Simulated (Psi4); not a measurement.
# AuF (SMILES [F][Au]): SVWN5/def2-TZVPP (core potential), part 2 of 2

Psi4 1.11.

## Step 3: The distorted shape: energy and gradient at SVWN5/def2-TZVPP (core potential)

Input file auf.py:

```python
import psi4

psi4.set_memory(1600000000)
psi4.set_num_threads(1)
psi4.set_output_file('auf.out', False)

geom = psi4.geometry("""
F      1.664688    -0.624146     0.828594
Au    -0.810300     0.267000    -0.411300
symmetry c1
""")

options = {'basis': 'def2-TZVPP', 'reference': 'rks', 'puream': True, 'e_convergence': 1e-09, 'd_convergence': 1e-08, 'scf_type': 'pk', 'dft_radial_points': 99, 'dft_spherical_points': 590}
psi4.set_options(options)

energy_value, wavefunction = psi4.gradient("scf", dft_functional={"name": "SVWN5", "x_functionals": {"LDA_X": {}}, "c_functionals": {"LDA_C_VWN": {}}}, return_wfn=True)
print('gradient / Eh bohr^-1')
print(energy_value.np.round(6))
print(f'energy = {wavefunction.energy():.10f} Eh')
```

Started as:

```bash
$ python auf.py
```

auf.out:

```text
Psi4 1.11 release

gradient() will perform analytic gradient computation.

   => Loading Basis Set <=

    Name: DEF2-TZVPP
    Role: ORBITAL
    Keyword: BASIS

    !!!  WARNING: ECP capability is in beta. Please check occupations closely.  !!!

         ---------------------------------------------------------
                                   SCF
                              RKS Reference
                        1 Threads,   1525 MiB Core
         ---------------------------------------------------------

  ==> Geometry <==

    Molecular point group: c1
    Full point group: C_inf_v

    Geometry (in Angstrom), charge = 0, multiplicity = 1:

       Center              X                  Y                   Z               Mass
    ------------   -----------------  -----------------  -----------------  -----------------
         F           -0.000000000000    -0.000000000000     2.652274655681    18.998403162730
         AU           0.000000000000     0.000000000000    -0.255825054559   196.966568790000

  Running in c1 symmetry.

  Rotational constants: A = ************  B =      0.11504  C =      0.11504 [cm^-1]
  Rotational constants: A = ************  B =   3448.83416  C =   3448.83416 [MHz]
  Nuclear repulsion =   31.116300003727407

  Charge       = 0
  Multiplicity = 1
  Electrons    = 28
  Nalpha       = 14
  Nbeta        = 14

  ==> Algorithm <==

  SCF Algorithm Type is PK.
  DIIS enabled.
  MOM disabled.
  Fractional occupation disabled.
  Guess Type is SAD.
  Energy threshold   = 1.00e-09
  Density threshold  = 1.00e-08
  Integral threshold = 1.00e-12

  ==> Primary Basis <==

  Basis Set: DEF2-TZVPP
    Blend: DEF2-TZVPP
    Number of shells: 27
    Number of basis functions: 87
    Number of Cartesian functions: 107
    Spherical Harmonics?: true
    Max angular momentum: 4

  Core potential: DEF2-TZVPP
    Number of shells: 4
    Number of ECP primitives: 14
    Number of ECP core electrons: 60
    Max angular momentum: 3

  ==> DFT Potential <==

   => LibXC <=

    Version 7.1.2

   => Composite Functional: SVWN5 <=

    Slater exchange
    Vosko, Wilk & Nusair (VWN5)

    Deriv               =              1
    GGA                 =          FALSE
    Meta                =          FALSE

    Exchange Hybrid     =          FALSE
    MP2 Hybrid          =          FALSE

   => Exchange Functionals <=

    1.0000         XC_LDA_X

   => Correlation Functionals <=

    1.0000     XC_LDA_C_VWN

   => LibXC Density Thresholds  <==

    XC_LDA_C_VWN:  1.00E-15
    XC_LDA_X:  1.00E-15

   => Molecular Quadrature <=

    Radial Scheme          =       TREUTLER
    Pruning Scheme         =           NONE
    Nuclear Scheme         =       TREUTLER

    Blocking Scheme        =         OCTREE
    BS radius alpha        =              1
    Pruning alpha          =              1
    Radial Points          =             99
    Spherical Points       =            590
    Total Points           =         112122
    Total Blocks           =            938
    Max Points             =            256
    Max Functions          =             85
    Weights Tolerance      =       1.00E-15

  ==> Integral Setup <==

  Using in-core PK algorithm.
   Calculation information:
      Number of atoms:                   2
      Number of AO shells:              27
      Number of primitives:             44
      Number of atomic orbitals:       107
      Number of basis functions:        87

      Integral cutoff                 1.00e-12
      Number of threads:                 1

  Performing in-core PK
  Using 14657412 doubles for integral storage.
  We computed 62390 shell quartets total.
  Whereas there are 71631 unique shell quartets.

  ==> DiskJK: Disk-Based J/K Matrices <==

    J tasked:                  Yes
    K tasked:                   No
    wK tasked:                  No
    Memory [MiB]:             1091
    Schwarz Cutoff:          1E-12

  Cached 100.0% of DFT collocation blocks in 0.052 [GiB].

  Minimum eigenvalue in the overlap matrix is 1.6527058862E-02.
  Reciprocal condition number of the overlap matrix is 4.9792227173E-03.
    Using symmetric orthogonalization.

  ==> Pre-Iterations <==

  SCF Guess: Superposition of Atomic Densities via on-the-fly atomic UHF (no occupation information).

   -------------------------
    Irrep   Nso     Nmo
   -------------------------
     A         87      87
   -------------------------
    Total      87      87
   -------------------------

  ==> Iterations <==

                        Total Energy        Delta E     RMS |[F,P]|

   @RKS iter SAD:  -234.10713704855155   -2.34107e+02   0.00000e+00
   @RKS iter   1:  -234.43894411504905   -3.31807e-01   7.78925e-03 ADIIS/DIIS
   @RKS iter   2:  -223.08329848559356    1.13556e+01   2.65507e-02 ADIIS/DIIS
   @RKS iter   3:  -234.57108986351000   -1.14878e+01   4.03452e-03 ADIIS/DIIS
   @RKS iter   4:  -234.53775524335458    3.33346e-02   5.44440e-03 ADIIS/DIIS
   @RKS iter   5:  -233.77272102932162    7.65034e-01   9.97706e-03 ADIIS/DIIS
   @RKS iter   6:  -234.66664132451729   -8.93920e-01   7.20555e-04 ADIIS/DIIS
   @RKS iter   7:  -234.66013262702290    6.50870e-03   1.37054e-03 ADIIS/DIIS
   @RKS iter   8:  -234.66706788998124   -6.93526e-03   6.26433e-04 ADIIS/DIIS
   @RKS iter   9:  -234.66811437311702   -1.04648e-03   3.77924e-04 ADIIS/DIIS
   @RKS iter  10:  -234.66869747408714   -5.83101e-04   2.81673e-05 DIIS
   @RKS iter  11:  -234.66869918896228   -1.71488e-06   1.93478e-05 DIIS
   @RKS iter  12:  -234.66869897299850    2.15964e-07   1.99286e-05 DIIS
   @RKS iter  13:  -234.66870073398093   -1.76098e-06   3.53509e-06 DIIS
   @RKS iter  14:  -234.66870078520077   -5.12198e-08   6.02422e-07 DIIS
   @RKS iter  15:  -234.66870078673560   -1.53483e-09   1.75495e-08 DIIS
   @RKS iter  16:  -234.66870078673620   -5.96856e-13   1.27605e-08 DIIS
   @RKS iter  17:  -234.66870078673688   -6.82121e-13   8.05615e-09 DIIS
  Energy and wave function converged.

  ==> Post-Iterations <==

   Electrons on quadrature grid:
      Ntotal   =   27.9999997329 ; deviation = -2.671e-07

    Orbital Energies [Eh]
    ---------------------

    Doubly Occupied:

       1A    -24.011156     2A     -4.043223     3A     -2.259750
       4A     -2.256520     5A     -2.256520     6A     -0.931468
       7A     -0.326497     8A     -0.319645     9A     -0.319645
      10A     -0.316645    11A     -0.316645    12A     -0.291979
      13A     -0.257333    14A     -0.257333

    Virtual:

      15A     -0.250662    16A     -0.042372    17A     -0.042372
      18A     -0.028008    19A      0.102206    20A      0.246687
      21A      0.246687    22A      0.250746    23A      0.250746
      24A      0.278751    25A      0.412214    26A      0.473197
      27A      0.473197    28A      0.591029    29A      0.591029
      30A      0.601364    31A      0.722995    32A      1.001940
      33A      1.001940    34A      1.003312    35A      1.003312
      36A      1.008301    37A      1.008301    38A      1.082015
      39A      1.366125    40A      1.366125    41A      1.376925
      42A      1.376925    43A      1.403755    44A      1.857361
      45A      1.970467    46A      1.970467    47A      1.975121
      48A      1.975124    49A      2.007358    50A      3.114303
      51A      3.114303    52A      3.133493    53A      3.402245
      54A      3.413124    55A      3.413124    56A      3.414568
      57A      3.414568    58A      3.420557    59A      3.420557
      60A      3.670109    61A      3.938754    62A      3.938754
      63A      3.939455    64A      3.939455    65A      3.941279
      66A      3.941279    67A      3.943826    68A      3.943826
      69A      3.945706    70A      6.812740    71A      6.815893
      72A      6.815893    73A      6.825702    74A      6.825770
      75A      6.843392    76A      6.843392    77A      8.170303
      78A      8.170303    79A      8.171153    80A      8.185443
      81A      8.185468    82A     23.475583    83A     23.475583
      84A     23.703129    85A     43.579195    86A     56.249307
      87A    205.005673

    Final Occupation by Irrep:
              A
    DOCC [    14 ]
    NA   [    14 ]
    NB   [    14 ]

  @RKS Final Energy:  -234.66870078673688

   => Energetics <=

    Nuclear Repulsion Energy =             31.1163000037274067
    One-Electron Energy =                -439.9867653713048981
    Two-Electron Energy =                 196.4862396630848878
    DFT Exchange-Correlation Energy =     -22.2844750822442883
    Empirical Dispersion Energy =           0.0000000000000000
    VV10 Nonlocal Energy =                  0.0000000000000000
    Total Energy =                       -234.6687007867368777

Computation Completed

Properties will be evaluated at   0.000000,   0.000000,   0.000000 [a0]

Properties computed using the SCF density matrix

 Multipole Moments:

 ------------------------------------------------------------------------------------
     Multipole            Electronic (a.u.)      Nuclear  (a.u.)        Total (a.u.)
 ------------------------------------------------------------------------------------

 L = 1.  Multiply by 2.5417464519 to convert [e a0] to [Debye]
 Dipole X            :         -0.0000001           -0.0000000           -0.0000001
 Dipole Y            :         -0.0000000           -0.0000000           -0.0000000
 Dipole Z            :        -38.1885255           35.9233079           -2.2652177
 Magnitude           :                                                    2.2652177

 ------------------------------------------------------------------------------------

	total time  =          5 seconds =       0.08 minutes

         ------------------------------------------------------------
                                   SCF GRAD
         ------------------------------------------------------------

  ==> Geometry <==

    Molecular point group: c1
    Full point group: C_inf_v

    Geometry (in Angstrom), charge = 0, multiplicity = 1:

       Center              X                  Y                   Z               Mass
    ------------   -----------------  -----------------  -----------------  -----------------
         F           -0.000000000000    -0.000000000000     2.652274655681    18.998403162730
         AU           0.000000000000     0.000000000000    -0.255825054559   196.966568790000

  Nuclear repulsion =   31.116300003727407

  ==> Basis Set <==

  Basis Set: DEF2-TZVPP
    Blend: DEF2-TZVPP
    Number of shells: 27
    Number of basis functions: 87
    Number of Cartesian functions: 107
    Spherical Harmonics?: true
    Max angular momentum: 4

  Core potential: DEF2-TZVPP
    Number of shells: 4
    Number of ECP primitives: 14
    Number of ECP core electrons: 60
    Max angular momentum: 3

  ==> DirectJKGrad: Integral-Direct SCF Gradients <==

    Gradient:                    1
    J tasked:                  Yes
    K tasked:                   No
    wK tasked:                  No
    Integrals threads:           1
    Schwarz Cutoff:          1E-12

  ==> DFT Potential <==

   => LibXC <=

    Version 7.1.2

   => Composite Functional: SVWN5 <=

    Slater exchange
    Vosko, Wilk & Nusair (VWN5)

    Deriv               =              1
    GGA                 =          FALSE
    Meta                =          FALSE

    Exchange Hybrid     =          FALSE
    MP2 Hybrid          =          FALSE

   => Exchange Functionals <=

    1.0000         XC_LDA_X

   => Correlation Functionals <=

    1.0000     XC_LDA_C_VWN

   => LibXC Density Thresholds  <==

    XC_LDA_C_VWN:  1.00E-15
    XC_LDA_X:  1.00E-15

   => Molecular Quadrature <=

    Radial Scheme          =       TREUTLER
    Pruning Scheme         =           NONE
    Nuclear Scheme         =       TREUTLER

    Blocking Scheme        =         OCTREE
    BS radius alpha        =              1
    Pruning alpha          =              1
    Radial Points          =             99
    Spherical Points       =            590
    Total Points           =         112122
    Total Blocks           =            938
    Max Points             =            256
    Max Functions          =             85
    Weights Tolerance      =       1.00E-15

  -Total Gradient:
     Atom            X                  Y                   Z
    ------   -----------------  -----------------  -----------------
       1       -0.000000000679    -0.000000000629     0.037860211091
       2        0.000000000679     0.000000000629    -0.037859821204

	total time  =          4 seconds =       0.07 minutes
```

On the terminal:

```text
gradient / Eh bohr^-1
[[-0.      -0.       0.03786]
 [ 0.       0.      -0.03786]]
energy = -234.6687007867 Eh
```

Wall time 10 s (1 thread of AMD EPYC 7R32 (Zen 2), shared host); peak memory 0.39 GiB.

## Step 4: What came out

What follows sums up all 2 parts.

Level: SVWN5/def2-TZVPP (core potential).

| quantity | value |
| --- | --- |
| first shape: total energy | -234.75809 Eh |
| first shape: dipole moment | 3.66 D |
| first shape: HOMO energy | -7.38 eV |
| first shape: LUMO energy | -5.41 eV |
| first shape: HOMO–LUMO gap | 1.97 eV |
| distorted shape: total energy | -234.66870 Eh |
| distorted shape: dipole moment | 5.76 D |
| distorted shape: HOMO energy | -7.00 eV |
| distorted shape: LUMO energy | -6.82 eV |
| distorted shape: HOMO–LUMO gap | 0.18 eV |
| distorted shape: largest force on an atom | 1.947 eV/Å |
| energy change with the F1–Au2 bond stretched from 1.939 to 2.908 Å | 2.433 eV |

What this shows: One bond (distorted shape) is far stretched, which a spin-restricted single reference describes badly; a broken-symmetry solution may lie lower. With the F1–Au2 bond stretched from 1.939 to 2.908 Å the energy rises by 2.43 eV (235 kJ/mol). The first shape isn't relaxed at this level, so the change isn't measured from a minimum. A restricted reference can't describe the breaking bond well at this length.
